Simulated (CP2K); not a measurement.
# MNDO run of Si2H3SF (SMILES F[SiH]1[SiH2]S1)

Aim: the vertical ionisation energy of Si2H3SF at MNDO, from 2 runs. 

Program for the calculation: CP2K 2026.2.

1 further run of the same task is left out (set aside as unsound or not needed).

## Step 1: The system as given

The species is Si2H3SF (7 atoms), meant as a singlet with charge 0. SMILES: `F[SiH]1[SiH2]S1`. The coordinates come from a GFN2-xTB relaxation.

Bond lengths: F1–Si2 1.615 Å, Si2–Si3 2.265 Å, Si2–S4 2.204 Å, Si3–S4 2.192 Å, Si2–H5 1.443 Å, Si3–H6 1.456 Å, Si3–H7 1.454 Å. Some angles: F1–Si2–Si3 118.1°, F1–Si2–S4 112.4°, Si3–Si2–S4 58.7°, Si2–Si3–S4 59.3°, Si2–S4–Si3 62.0°, F1–Si2–H5 102.9°, Si3–Si2–H5 138.2°, S4–Si2–H5 113.8°, Si2–Si3–H6 122.9°, Si2–Si3–H7 120.6°.

## Step 2: Energy and gradient at MNDO

Contents of qs.inp:

```
&FORCE_EVAL
 METHOD QS
 &DFT
  &QS
   METHOD MNDO
   EPS_DEFAULT 1.0E-10
   &SE
    &COULOMB
     CUTOFF [angstrom] 50
     RC_RANGE [angstrom] 0
    &END COULOMB
    &EXCHANGE
     CUTOFF [angstrom] 50
     RC_RANGE [angstrom] 0
    &END EXCHANGE
   &END SE
  &END QS
  &POISSON
   PERIODIC NONE
   POISSON_SOLVER ANALYTIC
  &END POISSON
  &SCF
   SCF_GUESS ATOMIC
   EPS_SCF 1.0E-06
   MAX_SCF 40
   &OT
    MINIMIZER DIIS
    PRECONDITIONER FULL_ALL
   &END OT
   &OUTER_SCF
    EPS_SCF 1.0E-06
    MAX_SCF 8
   &END OUTER_SCF
  &END SCF
  &PRINT
   &MOMENTS
    PERIODIC F
    REFERENCE COM
    MAX_MOMENT 1
   &END MOMENTS
   &MO_CUBES
    NLUMO 5
    NHOMO -1
    WRITE_CUBE F
   &END MO_CUBES
   &HIRSHFELD OFF
   &END HIRSHFELD
  &END PRINT
 &END DFT
 &SUBSYS
  &CELL
   ABC 16.6 14.6 15.8
   PERIODIC NONE
  &END CELL
  &COORD
   F     -2.288330     0.321770     0.266780
   Si    -0.877740     0.435680    -0.511260
   Si     1.009020    -0.107190     0.618490
   S      0.093870    -1.524420    -0.781590
   H     -1.243090     1.079310    -1.750370
   H      0.998570    -0.559100     2.002990
   H      2.307690     0.353950     0.154960
  &END COORD
  &TOPOLOGY
   &CENTER_COORDINATES
   &END CENTER_COORDINATES
  &END TOPOLOGY
 &END SUBSYS
 &PRINT
  &FORCES ON
  &END FORCES
 &END PRINT
&END FORCE_EVAL
&GLOBAL
 PROJECT_NAME qs
 RUN_TYPE ENERGY_FORCE
 PRINT_LEVEL MEDIUM
&END GLOBAL
```

The run is started by

```console
OMP_NUM_THREADS=1 cp2k.psmp -i qs.inp -o qs.out
```

Output:

```text
CP2K| version string:                                       CP2K version 2026.2
[...]
 GLOBAL| Method name                                                        CP2K
[...]
 GLOBAL| Run type                                                   ENERGY_FORCE
[...]
                             - Atoms:                                          7
[...]
                             - Spherical basis functions:                     19
[...]
 Number of electrons:                                                         24
[...]
     1 OT DIIS     0.15E+00    0.0     0.55291722       -29.7940273347 -2.98E+01
[...]
    16 OT DIIS     0.15E+00    0.0     0.00000072       -34.0182327444 -6.38E-11
  *** SCF run converged in    16 steps ***
  Core-core repulsion energy [eV]:                           1185.63207482014491
  Core Hamiltonian energy [eV]:                             -1531.61556160056739
  Two-electron integral energy [eV]:                        -1159.39940509601092
  Electronic energy [eV]:                                   -2111.31526414857308
  Total energy [eV]:                                         -925.68318932842794
  Atomic reference energy [eV]:                               923.97090606998029
  Heat of formation [kcal/mol]:                               -39.48619311167526
[...]
 SE_DIPOLE| Moment [Debye]         -1.81741311      -4.51980106      -1.60423788
 SE_DIPOLE| Derivative [a.u.]       0.00000000       0.00000000       0.00000000
 *** WARNING in qs_scf_post_se.F:140 :: Printing of MO cube files not ***
 *** implemented for Semi-Empirical method.                           ***
 ENERGY| Total FORCE_EVAL ( QS ) energy [hartree]            -34.018232744395334
 FORCES| Atomic forces [hartree/bohr]
 FORCES|   Atom     x               y               z               |f|
 FORCES|      1  2.23989950E-02  2.27521396E-03 -8.97642934E-03   2.42377362E-02
 FORCES|      2 -1.21064090E-02 -3.07667640E-02 -8.10296778E-03   3.40414012E-02
 FORCES|      3  1.34449693E-03 -2.42554210E-02 -1.62943277E-02   2.92512946E-02
 FORCES|      4  8.33332056E-04  5.56370284E-02  2.99643989E-02   6.31984064E-02
 FORCES|      5  1.32561501E-02 -6.90083199E-03  2.06168885E-02   2.54637603E-02
 FORCES|      6  9.21065549E-04  1.18416319E-02 -2.91579736E-02   3.14842824E-02
 FORCES|      7 -2.66476306E-02 -7.83085721E-03  1.19504110E-02   3.02362508E-02
 FORCES| Sum    -9.71445147E-17 -4.44089210E-16 -3.46944695E-17
 FORCES| Total atomic force                                       4.55912260E-16
[...]
```

Run time: 2.3 s. Hardware: 1 thread of Intel Xeon Platinum 8259CL at 2.50GHz (Skylake/Cascade Lake), shared host; peak memory 0.18 GiB.

## Step 3: The doublet cation, same level

Contents of job.inp:

```
&GLOBAL
 PROJECT job
 RUN_TYPE ENERGY_FORCE
 PRINT_LEVEL MEDIUM
&END
&FORCE_EVAL
 METHOD QS
 &DFT
  CHARGE 1
  MULTIPLICITY 2
  UKS T
  ! Quickstep
  &QS
   METHOD MNDO
   EPS_DEFAULT 1.0E-10
   &SE
    &COULOMB
     CUTOFF [angstrom] 50
     RC_RANGE [angstrom] 0
    &END
    &EXCHANGE
     CUTOFF [angstrom] 50
     RC_RANGE [angstrom] 0
    &END
   &END
  &END
  &POISSON
   PERIODIC NONE
   POISSON_SOLVER ANALYTIC
  &END
  &SCF
   SCF_GUESS ATOMIC
   EPS_SCF 1.0E-06
   MAX_SCF 150
   &DIAGONALIZATION
    ALGORITHM STANDARD
   &END
   &MIXING
    METHOD DIRECT_P_MIXING
    ALPHA 0.4
   &END
  &END
  &PRINT
   &MOMENTS
    PERIODIC F
    REFERENCE COM
    MAX_MOMENT 1
   &END
   &MO ON
    ENERGIES T
    OCCUPATION_NUMBERS T
    NDIGITS 6
    &EACH
     QS_SCF 0
    &END
    ADD_LAST NUMERIC
   &END
   &HIRSHFELD OFF
   &END
  &END
 &END
 &SUBSYS
  ! box in angstrom
  &CELL
   ABC 16.6 14.6 15.8
   PERIODIC NONE
  &END
  &COORD
   F     -2.288330     0.321770     0.266780
   Si    -0.877740     0.435680    -0.511260
   Si     1.009020    -0.107190     0.618490
   S      0.093870    -1.524420    -0.781590
   H     -1.243090     1.079310    -1.750370
   H      0.998570    -0.559100     2.002990
   H      2.307690     0.353950     0.154960
  &END
  &TOPOLOGY
   &CENTER_COORDINATES
   &END
  &END
 &END
 ! extra output
 &PRINT
  &FORCES ON
  &END
 &END
&END
```

The run is started by

```console
OMP_NUM_THREADS=1 cp2k.psmp -i job.inp > job.out 2>&1
```

Output:

```text
CP2K| version string:                                       CP2K version 2026.2
[...]
 GLOBAL| Method name                                                        CP2K
[...]
 GLOBAL| Run type                                                   ENERGY_FORCE
[...]
                             - Atoms:                                          7
[...]
                             - Spherical basis functions:                     19
[...]
 Number of electrons:                                                         12
[...]
     1 P_Mix/Diag. 0.40E+00    0.0     0.38840537       -30.0099478052 -3.00E+01
[...]
    47 DIIS/Diag.  0.97E-07    0.0     0.00000097       -33.6985484807  3.87E-12
  *** SCF run converged in    47 steps ***
  Core-core repulsion energy [eV]:                           1185.63207482014491
  Core Hamiltonian energy [eV]:                             -1493.93197369500740
  Two-electron integral energy [eV]:                        -1217.36847848571733
  Electronic energy [eV]:                                   -2102.61621293786584
  Total energy [eV]:                                         -916.98413811772105
  Atomic reference energy [eV]:                               923.97090606998029
  Heat of formation [kcal/mol]:                               161.11870931885827
[...]
 SE_DIPOLE| Moment [Debye]         -3.77167507      -4.14000868      -1.31788135
 SE_DIPOLE| Derivative [a.u.]       0.00000000       0.00000000       0.00000000
 ENERGY| Total FORCE_EVAL ( QS ) energy [hartree]            -33.698548480722863
 FORCES| Atomic forces [hartree/bohr]
 FORCES|   Atom     x               y               z               |f|
 FORCES|      1  4.33010123E-02  4.28073196E-03 -1.70546143E-02   4.67350212E-02
 FORCES|      2 -7.48365179E-02 -6.66128879E-03 -2.06095220E-02   7.79078275E-02
 FORCES|      3  4.30471236E-02 -3.38121586E-02  1.10273611E-02   5.58383346E-02
 FORCES|      4  6.34190451E-03  3.35832264E-02  2.35195267E-02   4.14876004E-02
 FORCES|      5  1.57109732E-02 -6.08256456E-03  2.37183580E-02   2.90928304E-02
 FORCES|      6 -2.03688772E-03  1.43022507E-02 -3.17685425E-02   3.48990485E-02
 FORCES|      7 -3.15276080E-02 -5.61019718E-03  1.11674330E-02   3.39142439E-02
 FORCES| Sum    -1.80411242E-16 -1.52655666E-16  1.38777878E-16
 FORCES| Total atomic force                                       2.74064350E-16
[...]
```

Run time: 1.6 s. Hardware: 1 thread of Intel Xeon Platinum 8259CL at 2.50GHz (Skylake/Cascade Lake), shared host; peak memory 0.18 GiB.

## Step 4: What came out

Level: MNDO.

| quantity | value |
| --- | --- |
| singlet Si2H3SF: total energy | -34.01823 Eh |
| singlet Si2H3SF: dipole moment | 5.13 D |
| singlet Si2H3SF: heat of formation at this unrelaxed shape | -39.5 kcal/mol |
| singlet Si2H3SF: largest force on an atom | 3.250 eV/Å |
| doublet cation: total energy | -33.69855 Eh |
| doublet cation: HOMO energy (highest over α and β) | -15.17 eV |
| doublet cation: heat of formation at this unrelaxed shape | 161.1 kcal/mol |
| doublet cation: largest force on an atom | 4.006 eV/Å |
| vertical ionisation energy (to the doublet cation) | 8.699 eV |

**Reading.** The vertical ionisation energy comes to 8.70 eV (201 kcal/mol). The largest force (singlet Si2H3SF) is 3.25 eV/Å: the shape isn't a stationary point for this species at this level.
